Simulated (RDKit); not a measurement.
# One shape, several levels: CH3ClN2Si (SMILES N[SiH]1N=C1Cl)

We compute a comparison of 3 runs (MMFF94, UFF, extended Hückel) of CH3ClN2Si. The job is set up through a Python script.

Program for the calculation: RDKit 2026.09.1.

1 further run of the same task is left out (set aside as unsound or not needed).

## (1) The molecule

CH3ClN2Si: 8 atoms, total charge 0, spin state singlet. SMILES: `N[SiH]1N=C1Cl`. The shape is that of a GFN2-xTB optimisation. This is one conformer, not always the lowest.

Bond lengths: N1–Si2 1.708 Å, Si2–N3 1.787 Å, Si2–C4 1.839 Å, N3–C4 1.296 Å, C4–Cl5 1.688 Å, N1–H6 1.006 Å, N1–H7 1.005 Å, Si2–H8 1.440 Å. Some angles: N1–Si2–N3 116.8°, N1–Si2–C4 118.5°, N3–Si2–C4 41.8°, Si2–N3–C4 71.2°, Si2–C4–N3 66.9°, Si2–C4–Cl5 165.3°, N3–C4–Cl5 127.6°, N1–Si2–H8 118.3°, N3–Si2–H8 120.6°, C4–Si2–H8 118.5°.

## (2) A single-point energy at MMFF94 (run 1)

mol.xyz

```xyz
8

N     -0.620570    -0.152500     1.385250
Si     0.575710     0.051180     0.182930
N      0.181070     1.150200    -1.170150
C      0.076260    -0.073990    -1.582680
Cl    -0.406430    -0.609770    -3.108530
H     -1.295440     0.572040     1.562060
H     -0.456930    -0.716470     2.201130
H      1.946330    -0.220690     0.529990
```

ff.py

```python
import json
import numpy as np
from rdkit import Chem
from rdkit.Chem import AllChem
from rdkit.Chem import rdDetermineBonds

molecule = Chem.MolFromXYZFile("mol.xyz")
rdDetermineBonds.DetermineBonds(molecule, charge=0)
print("perceived SMILES:", Chem.MolToSmiles(Chem.RemoveHs(molecule)))
symbols = [a.GetSymbol() for a in molecule.GetAtoms()]
start = molecule.GetConformer().GetPositions().copy()

props = AllChem.MMFFGetMoleculeProperties(molecule, mmffVariant="MMFF94")
ff = AllChem.MMFFGetMoleculeForceField(molecule, props)
e = ff.CalcEnergy()
g = np.array(ff.CalcGrad()).reshape(-1, 3)
print(f"MMFF94 energy {e:.5f} kcal/mol, gradient norm {np.linalg.norm(g):.4f} kcal/mol/angstrom")
print("atom  type  charge   gradient")
for i, a in enumerate(symbols):
    print(f"{a:<2}{i + 1:<3} {props.GetMMFFAtomType(i):4d} {props.GetMMFFPartialCharge(i):8.4f}  " + " ".join(f"{c:9.4f}" for c in g[i]))
names = ["Bond", "Angle", "StretchBend", "Oop", "Torsion", "VdW", "Ele"]
terms = []
for name in names:
    for other in names:
        getattr(props, f"SetMMFF{other}Term")(other == name)
    terms.append(AllChem.MMFFGetMoleculeForceField(molecule, props).CalcEnergy())
    print(f"{name:<12} {terms[-1]:11.5f} kcal/mol")
json.dump(dict(symbols=symbols, start=start.tolist(), energy=e, gradient=g.tolist(), charges_other=[props.GetMMFFPartialCharge(i) for i in range(len(symbols))], atom_types=[str(props.GetMMFFAtomType(i)) for i in range(len(symbols))], energy_term_names=names, energy_terms=terms), open("results.json", "w"))
```

Run with:

```sh
$ python ff.py
```

The log of the run:

```text
perceived SMILES: N[Si@@H]1N=C1Cl
MMFF94 energy 10.41047 kcal/mol, gradient norm 119.5139 kcal/mol/angstrom
atom  type  charge   gradient
N 1      8  -1.0670   -10.3203   -1.3572   39.8947
Si2     19   1.1360    48.9835   18.8158   49.8291
N 3      9  -0.8500     5.1987   36.0788  -13.6553
C 4      3   0.4700     2.6257  -39.0389  -20.2304
Cl5     12  -0.2090   -20.2061   -4.6230  -54.4608
H 6     23   0.3600    -1.4339  -11.6178    4.0961
H 7     23   0.3600    -9.8179    1.5947   -3.8830
H 8      5  -0.2000   -15.0297    0.1476   -1.5905
Bond             1.40162 kcal/mol
Angle           37.53084 kcal/mol
StretchBend     -2.62825 kcal/mol
Oop              0.14454 kcal/mol
Torsion          0.75649 kcal/mol
VdW             -0.22189 kcal/mol
Ele            -26.57288 kcal/mol
```

Run time: 0.14 s. Hardware: 1 thread of Intel Xeon 6975P-C (Granite Rapids), shared host.

## (3) A single-point energy at UFF (run 2)

mol.sdf

```

     RDKit          3D

  8  8  0  0  0  0  0  0  0  0999 V2000
   -0.6206   -0.1525    1.3853 N   0  0  0  0  0  0  0  0  0  0  0  0
    0.5757    0.0512    0.1829 Si  0  0  2  0  0  4  0  0  0  0  0  0
    0.1811    1.1502   -1.1702 N   0  0  0  0  0  0  0  0  0  0  0  0
    0.0763   -0.0740   -1.5827 C   0  0  0  0  0  0  0  0  0  0  0  0
   -0.4064   -0.6098   -3.1085 Cl  0  0  0  0  0  0  0  0  0  0  0  0
   -1.2954    0.5720    1.5621 H   0  0  0  0  0  0  0  0  0  0  0  0
   -0.4569   -0.7165    2.2011 H   0  0  0  0  0  0  0  0  0  0  0  0
    1.9463   -0.2207    0.5300 H   0  0  0  0  0  0  0  0  0  0  0  0
  2  1  1  0
  3  2  1  0
  4  3  2  0
  4  2  1  0
  5  4  1  0
  6  1  1  0
  7  1  1  0
  2  8  1  1
M  END
$$$$
```

job.py

```python
import json
import numpy as np
from rdkit import Chem
from rdkit.Chem import AllChem

molecule = Chem.MolFromMolFile("mol.sdf", removeHs=False)
symbols = [a.GetSymbol() for a in molecule.GetAtoms()]
start = molecule.GetConformer().GetPositions().copy()

ff = AllChem.UFFGetMoleculeForceField(molecule)
e = ff.CalcEnergy()
g = np.array(ff.CalcGrad()).reshape(-1, 3)
print(f"UFF energy {e:.5f} kcal/mol, gradient norm {np.linalg.norm(g):.4f} kcal/mol/angstrom")
json.dump(dict(symbols=symbols, start=start.tolist(), energy=e, gradient=g.tolist()), open("results.json", "w"))
```

Run with:

```sh
$ python job.py
```

The log of the run:

```text
UFF energy 188.82449 kcal/mol, gradient norm 312.1711 kcal/mol/angstrom
```

Run time: 0.12 s. Hardware: 1 thread of Intel Xeon 6975P-C (Granite Rapids), shared host.

## (4) The charge distribution at extended Hückel (run 3)

mol.xyz is that of step 2.

run.py

```python
# eht eht with RDKit
import json
import numpy as np
from rdkit import Chem
from rdkit.Chem import AllChem
from rdkit.Chem import rdDetermineBonds
from rdkit.Chem import rdEHTTools

mol = Chem.MolFromXYZFile("mol.xyz")
symbols = [a.GetSymbol() for a in mol.GetAtoms()]
start = mol.GetConformer().GetPositions().copy()

ok, res = rdEHTTools.RunMol(mol, keepOverlapAndHamiltonianMatrices=True)
if not ok:
    raise RuntimeError("the extended Hueckel run failed")
eps = np.array(res.GetOrbitalEnergies())
nel = res.numElectrons
homo = (nel + 1) // 2 - 1
print(f"{res.numOrbitals} orbitals, {nel} valence electrons, sum of one-electron energies {res.totalEnergy:.4f} eV")
for i in range(max(0, homo - 3), min(len(eps), homo + 6)):
    print(f"{i + 1:4d} {eps[i]:10.4f} eV", "(HOMO)" if i == homo else "(LUMO)" if i == homo + 1 else "")
q = np.array(res.GetAtomicCharges())
print("Mulliken charges:", " ".join(f"{a}{i + 1}={c:+.3f}" for i, (a, c) in enumerate(zip(symbols, q))))
op = res.GetReducedOverlapPopulationMatrix()
pairs = [(k, i, op[i * (i + 1) // 2 + k]) for i in range(len(symbols)) for k in range(i) if abs(op[i * (i + 1) // 2 + k]) > 0.1]
print("reduced overlap populations above 0.1")
for k, i, p in pairs:
    print(f"  {symbols[k]}{k + 1}-{symbols[i]}{i + 1} {p:7.3f}")
json.dump(dict(symbols=symbols, start=start.tolist(), energy=res.totalEnergy * 23.060548, homo=eps[homo], lumo=eps[homo + 1] if homo + 1 < len(eps) else None, orbital_energies=eps.round(4).tolist(), charges_mulliken=q.tolist(), bond_orders=[[k + 1, i + 1, round(p, 4)] for k, i, p in pairs], nel=nel), open("results.json", "w"))
```

Run with:

```sh
$ python run.py
```

The log of the run:

```text
23 orbitals, 28 valence electrons, sum of one-electron energies -503.3127 eV
  11   -13.5824 eV
  12   -13.4979 eV
  13   -13.3871 eV
  14   -11.1700 eV (HOMO)
  15    -8.2567 eV (LUMO)
  16    -3.8160 eV
  17     2.8976 eV
  18     6.4404 eV
  19    10.6896 eV
Mulliken charges: N1=-0.895 Si2=+1.481 N3=-1.438 C4=+0.470 Cl5=+0.074 H6=+0.241 H7=+0.239 H8=-0.172
reduced overlap populations above 0.1
  N1-Si2   0.628
  Si2-N3   0.346
  Si2-C4   0.561
  N3-C4   0.994
  N3-Cl5  -0.103
  C4-Cl5   0.866
  N1-H6   0.723
  N1-H7   0.727
  Si2-H8   0.762
```

Wall time 0.14 s (1 thread of Intel Xeon 6975P-C (Granite Rapids), shared host).

Atomic charges (e):

| atom | Mulliken |
| --- | --- |
| N1 | -0.895 |
| Si2 | +1.481 |
| N3 | -1.438 |
| C4 | +0.470 |
| Cl5 | +0.074 |
| H6 | +0.241 |
| H7 | +0.239 |
| H8 | -0.172 |

## (5) The series

| run | level | task | energy (Eh) | largest force (eV/Å) | wall time |
| --- | --- | --- | --- | --- | --- |
| 1 | MMFF94 | energy | 0.016590 | 3.138 | 0.14 s |
| 2 | UFF | energy | 0.300911 | 9.610 | 0.12 s |
| 3 | extended Hückel | properties | -18.496401 | – | 0.14 s |

## (6) What came out

| quantity | value |
| --- | --- |
| run 3: sum of orbital energies | -18.49640 Eh |
| run 3: HOMO energy | -11.17 eV |
| run 3: LUMO energy | -8.26 eV |
| run 3: HOMO–LUMO gap | 2.91 eV |

In words: Force-field and semi-empirical energies have zeros of their own, so their totals don't compare. All runs together took 0.4 s, the longest 0.14 s.
